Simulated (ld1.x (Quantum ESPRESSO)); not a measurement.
**Ti: an input that ld1.x accepts and what odd changes do to it**

Aim: generate and test a potential, then make single odd or senseless changes to its input and see how the program answers each.

Program: ld1.x (Quantum ESPRESSO) 7.5. Reference atom: PBEsol, fully relativistic, spherical and spin-unpolarised. All values are calculated.

12 further runs of the same task are left out: 7 that didn't finish, 5 set aside as unsound or not needed.

**1. Settings**

The settings as typed:

```
element                 : titanium (Ti, Z = 22)
type                    : norm-conserving Troullier–Martins (Kleinman–Bylander form)
frozen core             : [Ne] 3s2
valence charge          : 10
reference configuration : 3p6 3d3 4s1 4p0
partial waves           : 4s (bound): rc 2.35 bohr; 3p (bound): rc 1.35 bohr; 3d (bound): rc 2.55 bohr
local potential         : all-electron potential smoothed inside 1.55 bohr (lloc = -1)
core correction         : a·sin(br)/r model core, default radius (core density twice the valence density)
```

The outer shells as boxes (Hund's rule for the drawing; the calculation is spin-unpolarised):

```
[Ne] core
3s [↑↓]
3p [↑↓][↑↓][↑↓]
3d [↑ ][↑ ][↑ ][  ][  ]
4s [↑ ]
4p [  ][  ][  ]
```

The nodes and maxima of the atom's own shells, from an earlier all-electron run, set the scale for the radii.

All-electron outer shells of the reference configuration (PBEsol, scalar-relativistic, ld1.x):

```tsv
shell	level (eV)	outermost node (bohr)	outermost maximum (bohr)
2p	-440.20	–	0.22
3s	-59.14	0.40	0.87
3p	-35.61	0.37	0.90
4s	-3.74	1.26	3.07
3d	-1.92	–	1.02
4p	-1.09	1.42	4.20
```

**2. The input that generates**

Input file Ti.in:

```
 &input
   title='Ti', zed=22., rel=2, dft='PBESOL', iswitch=3,
   config='[Ar] 3d3 4s1 4p0', rel_dist='average',
   nld=5, rlderiv=2.75, eminld=-5.0, emaxld=5.0, deld=0.02
 /
 &inputp
   pseudotype=2, tm=.true., lloc=-1, rcloc=1.55,
   nlcc=.true.,
   file_pseudopw='Ti.UPF', file_wfcaegen='ae.wfc', file_wfcncgen='nc.wfc', file_beta='beta', file_chi='chi'
 /
3
4S  1  0   1.00   0.00  2.35  2.35  0.0
3P  2  1   6.00   0.00  1.35  1.35  0.0
3D  3  2   3.00   0.00  2.55  2.55  0.0
 &test
   configts(1)='3p6 3d3 4s1 4p0'
 /
```

On the command line:

```bash
$ ld1.x < Ti.in > Ti.out
```

What the program wrote to Ti.out (without the banner and most projector matrices):

```text
     Program LD1 v.7.5
     --------------------------- All-electron run ----------------------------

     Ti
     dirac relativistic calculation

     atomic number is 22.00
     dft =PBESOL   lsd =0 sic =0 latt =0  beta=0.20 tr2=1.0E-14
     Exchange-correlation= PBESOL
                           (   1   4  10   8   0   0   0)
     mesh =1177 r(mesh) = 100.37945 a.u. xmin = -7.00 dx = 0.01250
     1 Ry =  13.60569312 eV, c = 137.03599908

     n l j   nl                  e(Ry)          e(Ha)          e(eV)
     Spin orbit split results
     1 0 0.5 1S 1( 2.00)      -357.1225      -178.5612     -4858.8991
     2 0 0.5 2S 1( 2.00)       -39.1263       -19.5632      -532.3409
     2 1 0.5 2P 1( 2.00)       -32.6287       -16.3144      -443.9365
     2 1 1.5 2P 1( 4.00)       -32.2050       -16.1025      -438.1708
     3 0 0.5 3S 1( 2.00)        -4.3456        -2.1728       -59.1251
     3 1 0.5 3P 1( 2.00)        -2.6487        -1.3243       -36.0373
     3 1 1.5 3P 1( 4.00)        -2.6013        -1.3006       -35.3919
     3 2 1.5 3D 1( 1.20)        -0.1430        -0.0715        -1.9462
     3 2 2.5 3D 1( 1.80)        -0.1403        -0.0701        -1.9087
     4 0 0.5 4S 1( 1.00)        -0.2745        -0.1373        -3.7350
     4 1 0.5 4P 1( 0.00)        -0.0814        -0.0407        -1.1073
     4 1 1.5 4P 1( 0.00)        -0.0799        -0.0399        -1.0869
     Averaged results
     1 0     1S 1( 2.00)      -357.1225      -178.5612     -4858.8991
     2 0     2S 1( 2.00)       -39.1263       -19.5632      -532.3409
     2 1     2P 1( 6.00)       -32.3462       -16.1731      -440.0927
     3 0     3S 1( 2.00)        -4.3456        -2.1728       -59.1251
     3 1     3P 1( 6.00)        -2.6171        -1.3085       -35.6071
     3 2     3D 1( 3.00)        -0.1414        -0.0707        -1.9237
     4 0     4S 1( 1.00)        -0.2745        -0.1373        -3.7350
     4 1     4P 1( 0.00)        -0.0804        -0.0402        -1.0937

     final scf error:  6.9E-15 reached in  39 iterations

     Etot =   -1705.135916 Ry,    -852.567958 Ha,  -23199.556006 eV

     Ekin =    1721.489258 Ry,     860.744629 Ha,   23422.054559 eV
     Encl =   -4063.221608 Ry,   -2031.610804 Ha,  -55282.946291 eV
     Eh   =     718.759847 Ry,     359.379924 Ha,    9779.225908 eV
     Exc  =     -82.163413 Ry,     -41.081706 Ha,   -1117.890182 eV

     normalization and overlap integrals

     s(1S/1S) =  1.000000  <r> =   0.0696  <r2> =    0.0065  r(max) =   0.0455
     s(2S/2S) =  1.000000  <r> =   0.3251  <r2> =    0.1251  r(max) =   0.2682
     s(2P/2P) =  1.000000  <r> =   0.2882  <r2> =    0.1026  r(max) =   0.2169
     s(2P/2P) =  1.000000  <r> =   0.2909  <r2> =    0.1044  r(max) =   0.2196
     s(3S/3S) =  1.000000  <r> =   1.0140  <r2> =    1.1886  r(max) =   0.8685
     s(3P/3P) =  1.000000  <r> =   1.0935  <r2> =    1.4146  r(max) =   0.9016
     s(3P/3P) =  1.000000  <r> =   1.1022  <r2> =    1.4371  r(max) =   0.9130
     s(3D/3D) =  1.000000  <r> =   1.9389  <r2> =    5.5060  r(max) =   1.0090
     s(3D/3D) =  1.000000  <r> =   1.9518  <r2> =    5.5866  r(max) =   1.0217
     s(4S/4S) =  1.000000  <r> =   3.7290  <r2> =   16.1220  r(max) =   3.0693
     s(4P/4P) =  1.000000  <r> =   5.3574  <r2> =   34.1670  r(max) =   4.1432
     s(4P/4P) =  1.000000  <r> =   5.3987  <r2> =   34.6941  r(max) =   4.1953

     ------------------------ End of All-electron run ------------------------

     --------------------- Generating NC pseudopotential ---------------------

      Generating local potential from pseudized AE potential:
      Matching radius rcloc =   1.5500

      Local pseudo, rcloc= 1.543 Estimated cut-off energy=    10.41 Ry

      Computing core charge for nlcc:

       r > 0.53 : true rho core
       r < 0.53 : rho core = a sin(br)/r    a=  19.03  b=   4.83

      Integrated core pseudo-charge :   4.58

     Fully relativistic calculation: |psi|^2

     Wfc 4S LC norm =  0.99998099 SC norm =  0.00001703 missing  0.00000198

     Wfc 3P LC norm =  0.99981315 SC norm =  0.00018682 missing  0.00000003

     Wfc 3P LC norm =  0.99981550 SC norm =  0.00018442 missing  0.00000008

     Wfc 3D LC norm =  0.99991768 SC norm =  0.00008228 missing  0.00000004

     Wfc 3D LC norm =  0.99991834 SC norm =  0.00007928 missing  0.00000238

      Wfc   4S  rcut= 2.361  Using Troullier-Martins method

      Wfc   3P  rcut= 1.362  Using Troullier-Martins method

      Wfc   3P  rcut= 1.362  Using Troullier-Martins method

      Wfc   3D  rcut= 2.545  Using Troullier-Martins method

      Wfc   3D  rcut= 2.545  Using Troullier-Martins method

     ------------------- End of pseudopotential generation -------------------

     [... the all-electron block is printed once more ...]


     Computing logarithmic derivative in   2.75999
     Computing logarithmic derivative in   2.75999
     Computing the partial wave expansion
     R is outside the sphere for l=    0 j= 0.50
     R is outside the sphere for l=    1 j= 0.50
     R is outside the sphere for l=    1 j= 1.50
     R is outside the sphere for l=    2 j= 1.50
     R is outside the sphere for l=    2 j= 2.50

     ---------------------- Testing the pseudopotential ----------------------

     Ti
     dirac relativistic calculation

     atomic number is 22.00   valence charge is 10.00
     dft =PBESOL   lsd =0 sic =0 latt =0  beta=0.20 tr2=1.0E-14
     mesh =1177 r(mesh) = 100.37945 xmin = -7.00 dx = 0.01250

     n l  j  nl             e AE (Ry)       e PS (Ry)    De AE-PS (Ry)
     2 1 0.5 3P   1( 2.00)       -2.64870       -2.64870        0.00000
     2 1 1.5 3P   1( 4.00)       -2.60126       -2.60129        0.00003
     3 2 1.5 3D   1( 1.20)       -0.14304       -0.14304       -0.00000
     3 2 2.5 3D   1( 1.80)       -0.14028       -0.14028        0.00000
     1 0 0.5 4S   1( 1.00)       -0.27452       -0.27452       -0.00000
     3 1 0.5 4P   1( 0.00)       -0.08139       -0.08142        0.00003
     3 1 1.5 4P   1( 0.00)       -0.07988       -0.07995        0.00007

     eps = 8.7E-15  iter = 13

     Etot =   -1705.135916 Ry,    -852.567958 Ha,  -23199.556006 eV
     Etotps =   -83.074784 Ry,     -41.537392 Ha,   -1130.290022 eV

     Ekin =      41.082982 Ry,      20.541491 Ha,     558.962443 eV
     Encl =    -156.389381 Ry,     -78.194690 Ha,   -2127.785925 eV
     Ehrt =      60.744802 Ry,      30.372401 Ha,     826.475137 eV
     Ecxc =     -20.983922 Ry,     -10.491961 Ha,    -285.500802 eV
     (Ecc =      -8.187087 Ry,      -4.093544 Ha,    -111.390994 eV)
     Epseu=      -7.529265 Ry,      -3.764633 Ha,    -102.440874 eV

     ---------------------- End of pseudopotential test ----------------------
```

It took 2.1 s on 1 thread, shared host. (Generation and the later configuration tests together.)

**3. Configuration tests**

Input file Ti.test.in:

```
 &input
   title='Ti', zed=22., rel=2, dft='PBESOL', iswitch=2,
   config='[Ar] 3d3 4s1 4p0', rel_dist='average'
 /
 &test
   file_pseudo='Ti.UPF', nconf=8,
   configts(1)='3p6 3d3 4s1 4p0',
   configts(2)='3p6 3d2 4s2 4p0',
   configts(3)='3p6 3d2 4s1 4p0',
   configts(4)='3p6 3d2 4s0 4p0',
   configts(5)='3p5 3d2 4s2 4p0',
   configts(6)='3p6 3d2 4s0 4p2',
   configts(7)='3p6 3d1 4s2 4p0',
   configts(8)='3p6 3d2 4s0 4p1'
 /
```

On the command line:

```bash
$ ld1.x < Ti.test.in > Ti.test.out
```

Ti.test.out, the pseudopotential blocks, each with the warnings that came before it:

```text
     ---------------------- Testing the pseudopotential ----------------------

     Ti
     dirac relativistic calculation

     atomic number is 22.00   valence charge is 10.00
     dft =PBESOL   lsd =0 sic =0 latt =0  beta=0.20 tr2=1.0E-14
     mesh =1177 r(mesh) = 100.37945 xmin = -7.00 dx = 0.01250

     n l  j  nl             e AE (Ry)       e PS (Ry)    De AE-PS (Ry)
     2 1 0.5 3P   1( 2.00)       -2.64870       -2.64870        0.00000
     2 1 1.5 3P   1( 4.00)       -2.60126       -2.60129        0.00003
     3 2 1.5 3D   1( 1.20)       -0.14304       -0.14304       -0.00000
     3 2 2.5 3D   1( 1.80)       -0.14028       -0.14028        0.00000
     1 0 0.5 4S   1( 1.00)       -0.27452       -0.27452       -0.00000
     3 1 0.5 4P   1( 0.00)       -0.08139       -0.08142        0.00003
     3 1 1.5 4P   1( 0.00)       -0.07988       -0.07995        0.00007

     eps = 1.0E-14  iter = 13

     Etot =   -1705.135916 Ry,    -852.567958 Ha,  -23199.556006 eV
     Etotps =   -83.074784 Ry,     -41.537392 Ha,   -1130.290023 eV

     Ekin =      41.082982 Ry,      20.541491 Ha,     558.962442 eV
     Encl =    -156.389381 Ry,     -78.194690 Ha,   -2127.785926 eV
     Ehrt =      60.744802 Ry,      30.372401 Ha,     826.475137 eV
     Ecxc =     -20.983922 Ry,     -10.491961 Ha,    -285.500803 eV
     (Ecc =      -8.187087 Ry,      -4.093544 Ha,    -111.390994 eV)
     Epseu=      -7.529265 Ry,      -3.764633 Ha,    -102.440874 eV

     ---------------------- End of pseudopotential test ----------------------

     ---------------------- Testing the pseudopotential ----------------------

     Ti
     [...]
     n l  j  nl             e AE (Ry)       e PS (Ry)    De AE-PS (Ry)
     2 1 0.5 3P   1( 2.00)       -2.88178       -2.88841        0.00664  !
     2 1 1.5 3P   1( 4.00)       -2.83331       -2.84003        0.00672  !
     3 2 1.5 3D   1( 0.80)       -0.31633       -0.31237       -0.00396
     3 2 2.5 3D   1( 1.20)       -0.31294       -0.30902       -0.00392
     1 0 0.5 4S   1( 2.00)       -0.32902       -0.32899       -0.00004
     3 1 0.5 4P   1( 0.00)       -0.10786       -0.10903        0.00117
     3 1 1.5 4P   1( 0.00)       -0.10582       -0.10703        0.00121

     eps = 4.9E-16  iter = 12

     Etot =   -1705.216893 Ry,    -852.608447 Ha,  -23200.657757 eV
     Etotps =   -83.156873 Ry,     -41.578437 Ha,   -1131.406901 eV
     dEtot_ae =      -0.080977 Ry
     dEtot_ps =      -0.082089 Ry,   Delta E=       0.001112 Ry

     [...]
     ---------------------- End of pseudopotential test ----------------------

     ---------------------- Testing the pseudopotential ----------------------

     Ti
     [...]
     n l  j  nl             e AE (Ry)       e PS (Ry)    De AE-PS (Ry)
     2 1 0.5 3P   1( 2.00)       -3.41823       -3.42029        0.00206
     2 1 1.5 3P   1( 4.00)       -3.36982       -3.37199        0.00217
     3 2 1.5 3D   1( 0.80)       -0.83901       -0.83341       -0.00560  !
     3 2 2.5 3D   1( 1.20)       -0.83543       -0.82987       -0.00556  !
     1 0 0.5 4S   1( 1.00)       -0.76067       -0.76055       -0.00012
     3 1 0.5 4P   1( 0.00)       -0.48607       -0.48723        0.00116
     3 1 1.5 4P   1( 0.00)       -0.48260       -0.48385        0.00125

     eps = 5.2E-15  iter = 12

     Etot =   -1704.676028 Ry,    -852.338014 Ha,  -23193.298912 eV
     Etotps =   -82.616179 Ry,     -41.308090 Ha,   -1124.050381 eV
     dEtot_ae =       0.459888 Ry
     dEtot_ps =       0.458605 Ry,   Delta E=       0.001283 Ry

     [...]
     ---------------------- End of pseudopotential test ----------------------

     ---------------------- Testing the pseudopotential ----------------------

     Ti
     [...]
     n l  j  nl             e AE (Ry)       e PS (Ry)    De AE-PS (Ry)
     2 1 0.5 3P   1( 2.00)       -4.04777       -4.04497       -0.00280
     2 1 1.5 3P   1( 4.00)       -3.99928       -3.99666       -0.00262
     3 2 1.5 3D   1( 0.80)       -1.44461       -1.43819       -0.00642  !
     3 2 2.5 3D   1( 1.20)       -1.44079       -1.43441       -0.00638  !
     1 0 0.5 4S   1( 0.00)       -1.22407       -1.22664        0.00257
     3 1 0.5 4P   1( 0.00)       -0.89884       -0.90133        0.00249
     3 1 1.5 4P   1( 0.00)       -0.89384       -0.89649        0.00264

     eps = 8.9E-15  iter =  8

     Etot =   -1703.685948 Ry,    -851.842974 Ha,  -23179.828187 eV
     Etotps =   -81.625290 Ry,     -40.812645 Ha,   -1110.568653 eV
     dEtot_ae =       1.449968 Ry
     dEtot_ps =       1.449494 Ry,   Delta E=       0.000474 Ry

     [...]
     ---------------------- End of pseudopotential test ----------------------

     BEWARE! Errors in PS-KS equations
     Warning: n=1, l=0 expected 0 nodes, found 1
     Warning: n=2, l=1 expected 0 nodes, found 1
     Warning: n=3, l=1 expected 1 nodes, found 2
     ---------------------- Testing the pseudopotential ----------------------

     Ti
     [...]
     n l  j  nl             e AE (Ry)       e PS (Ry)    De AE-PS (Ry)
     2 1 0.5 3P   1( 1.67)       -3.90919       -8.04085        4.13166  !
     2 1 1.5 3P   1( 3.33)       -3.85825       -7.98417        4.12592  !
     3 2 1.5 3D   1( 0.80)       -1.24362       -1.51151        0.26789  !
     3 2 2.5 3D   1( 1.20)       -1.23918       -1.50704        0.26786  !
     1 0 0.5 4S   1( 2.00)       -0.89214       -0.89214        0.00000
     3 1 0.5 4P   1( 0.00)       -0.57803       -0.57803        0.00000
     3 1 1.5 4P   1( 0.00)       -0.57354       -0.57354        0.00000

     eps = 7.5E-15  iter = 21

     Etot =   -1701.874540 Ry,    -850.937270 Ha,  -23155.182731 eV
     Etotps =   -74.183009 Ry,     -37.091505 Ha,   -1009.311262 eV
     dEtot_ae =       3.261376 Ry
     dEtot_ps =       8.891775 Ry,   Delta E=      -5.630399 Ry

     [...]
     ---------------------- End of pseudopotential test ----------------------

     ---------------------- Testing the pseudopotential ----------------------

     Ti
     [...]
     n l  j  nl             e AE (Ry)       e PS (Ry)    De AE-PS (Ry)
     2 1 0.5 3P   1( 2.00)       -3.07029       -3.06242       -0.00788  !
     2 1 1.5 3P   1( 4.00)       -3.02182       -3.01422       -0.00761  !
     3 2 1.5 3D   1( 0.80)       -0.48774       -0.47865       -0.00909  !
     3 2 2.5 3D   1( 1.20)       -0.48416       -0.47513       -0.00903  !
     1 0 0.5 4S   1( 0.00)       -0.42986       -0.43005        0.00019
     3 1 0.5 4P   1( 0.67)       -0.19122       -0.19158        0.00036
     3 1 1.5 4P   1( 1.33)       -0.18876       -0.18917        0.00041

     eps = 3.0E-15  iter = 18

     Etot =   -1704.753465 Ry,    -852.376733 Ha,  -23194.352499 eV
     Etotps =   -82.695086 Ry,     -41.347543 Ha,   -1125.123966 eV
     dEtot_ae =       0.382451 Ry
     dEtot_ps =       0.379698 Ry,   Delta E=       0.002753 Ry

     [...]
     ---------------------- End of pseudopotential test ----------------------

     ---------------------- Testing the pseudopotential ----------------------

     Ti
     [...]
     n l  j  nl             e AE (Ry)       e PS (Ry)    De AE-PS (Ry)
     2 1 0.5 3P   1( 2.00)       -3.81591       -3.80713       -0.00878  !
     2 1 1.5 3P   1( 4.00)       -3.76562       -3.75723       -0.00839  !
     3 2 1.5 3D   1( 0.40)       -1.17013       -1.13299       -0.03714  !
     3 2 2.5 3D   1( 0.60)       -1.16587       -1.12889       -0.03698  !
     1 0 0.5 4S   1( 2.00)       -0.87835       -0.87348       -0.00487
     3 1 0.5 4P   1( 0.00)       -0.57076       -0.57259        0.00183
     3 1 1.5 4P   1( 0.00)       -0.56643       -0.56842        0.00198

     eps = 7.2E-15  iter = 16

     Etot =   -1704.499350 Ry,    -852.249675 Ha,  -23190.895083 eV
     Etotps =   -82.455961 Ry,     -41.227981 Ha,   -1121.870504 eV
     dEtot_ae =       0.636566 Ry
     dEtot_ps =       0.618823 Ry,   Delta E=       0.017743 Ry

     [...]
     ---------------------- End of pseudopotential test ----------------------

     ---------------------- Testing the pseudopotential ----------------------

     Ti
     [...]
     n l  j  nl             e AE (Ry)       e PS (Ry)    De AE-PS (Ry)
     2 1 0.5 3P   1( 2.00)       -3.50792       -3.50150       -0.00642  !
     2 1 1.5 3P   1( 4.00)       -3.45946       -3.45328       -0.00618  !
     3 2 1.5 3D   1( 0.80)       -0.91942       -0.91118       -0.00825  !
     3 2 2.5 3D   1( 1.20)       -0.91576       -0.90757       -0.00819  !
     1 0 0.5 4S   1( 0.00)       -0.80817       -0.80900        0.00082
     3 1 0.5 4P   1( 0.33)       -0.53212       -0.53307        0.00095
     3 1 1.5 4P   1( 0.67)       -0.52862       -0.52965        0.00103

     eps = 5.9E-15  iter = 19

     Etot =   -1704.398307 Ry,    -852.199153 Ha,  -23189.520319 eV
     Etotps =   -82.339240 Ry,     -41.169620 Ha,   -1120.282427 eV
     dEtot_ae =       0.737609 Ry
     dEtot_ps =       0.735545 Ry,   Delta E=       0.002065 Ry

     [...]
     ---------------------- End of pseudopotential test ----------------------
```

1 test gave no usable energy difference (3p5 3d2 4s2 4p0).

Excitation and ionisation energies from 3p6 3d3 4s1 4p0, with the error of the potential.

| valence configuration | charge | ΔE all-electron (eV) | error AE − PS (meV) |
| --- | --- | --- | --- |
| 3p6 3d2 4s2 4p0 | 0 | -1.102 | +15 |
| 3p6 3d2 4s1 4p0 | +1 | 6.257 | +17 |
| 3p6 3d2 4s0 4p0 | +2 | 19.728 | +6.4 |
| 3p6 3d2 4s0 4p2 | 0 | 5.204 | +37 |
| 3p6 3d1 4s2 4p0 | +1 | 8.661 | +241 |
| 3p6 3d2 4s0 4p1 | +1 | 10.036 | +28 |

**4. Scattering by logarithmic derivatives**

Taken from the files of the generation run. The phase is arctan(r·u′/u) with u = r·R, unwrapped, with energies in Ry. A pole is an energy at which the radial function vanishes at the test radius. The pseudo phase is shifted by a multiple of π to meet the all-electron one at the reference energy. Levels narrower than the energy grid can be missing from the poles. The last column is the largest difference on the grid between −1 and +1 Ry.

| channel | radius (bohr) | reference (Ry) | poles AE | poles PS | window around the reference with phases within 0.05 rad (Ry) | largest difference near zero (rad) |
| --- | --- | --- | --- | --- | --- | --- |
| s | 2.76 | -0.27 | -4.33, 2.04 | -3.07, 1.83 | -3.0 to 2.5 | 0.014 |
| p1/2 | 2.76 | -2.65 | -2.60, 2.88 | -2.60, 2.88 | the whole range | 0.002 |
| p3/2 | 2.76 | -2.60 | -2.56, 2.92 | -2.56, 2.91 | the whole range | 0.004 |
| d3/2 | 2.76 | -0.14 | 0.14, 4.26 | 0.14 | below 1.1 | 0.040 |
| d5/2 | 2.76 | -0.14 | 0.14, 4.27 | 0.15 | below 1.1 | 0.039 |

Phases (rad) along the scan:

| E (Ry) | d3/2 AE | d3/2 PS | p3/2 AE | p3/2 PS |
| --- | --- | --- | --- | --- |
| -5.00 | 1.411 | 1.411 | 1.398 | 1.398 |
| -4.48 | 1.402 | 1.402 | 1.387 | 1.387 |
| -3.96 | 1.391 | 1.391 | 1.371 | 1.371 |
| -3.44 | 1.378 | 1.378 | 1.347 | 1.347 |
| -2.92 | 1.362 | 1.362 | 1.283 | 1.283 |
| -2.40 | 1.341 | 1.341 | -1.728 | -1.728 |
| -1.88 | 1.311 | 1.311 | -1.816 | -1.816 |
| -1.36 | 1.262 | 1.263 | -1.874 | -1.874 |
| -0.84 | 1.158 | 1.161 | -1.956 | -1.956 |
| -0.32 | 0.504 | 0.510 | -2.112 | -2.112 |
| 0.20 | -1.624 | -1.617 | -2.528 | -2.529 |
| 0.72 | -1.870 | -1.848 | -3.633 | -3.637 |
| 1.24 | -2.141 | -2.061 | -4.304 | -4.306 |
| 1.76 | -2.956 | -2.561 | -4.527 | -4.529 |
| 2.28 | -4.101 | -3.701 | -4.633 | -4.635 |
| 2.80 | -4.453 | -4.286 | -4.700 | -4.701 |
| 3.32 | -4.590 | -4.487 | -4.751 | -4.752 |
| 3.84 | -4.667 | -4.585 | -4.798 | -4.800 |
| 4.36 | -4.722 | -4.646 | -4.850 | -4.853 |
| 4.88 | -4.770 | -4.688 | -4.921 | -4.926 |

[end of part 1 of 2]
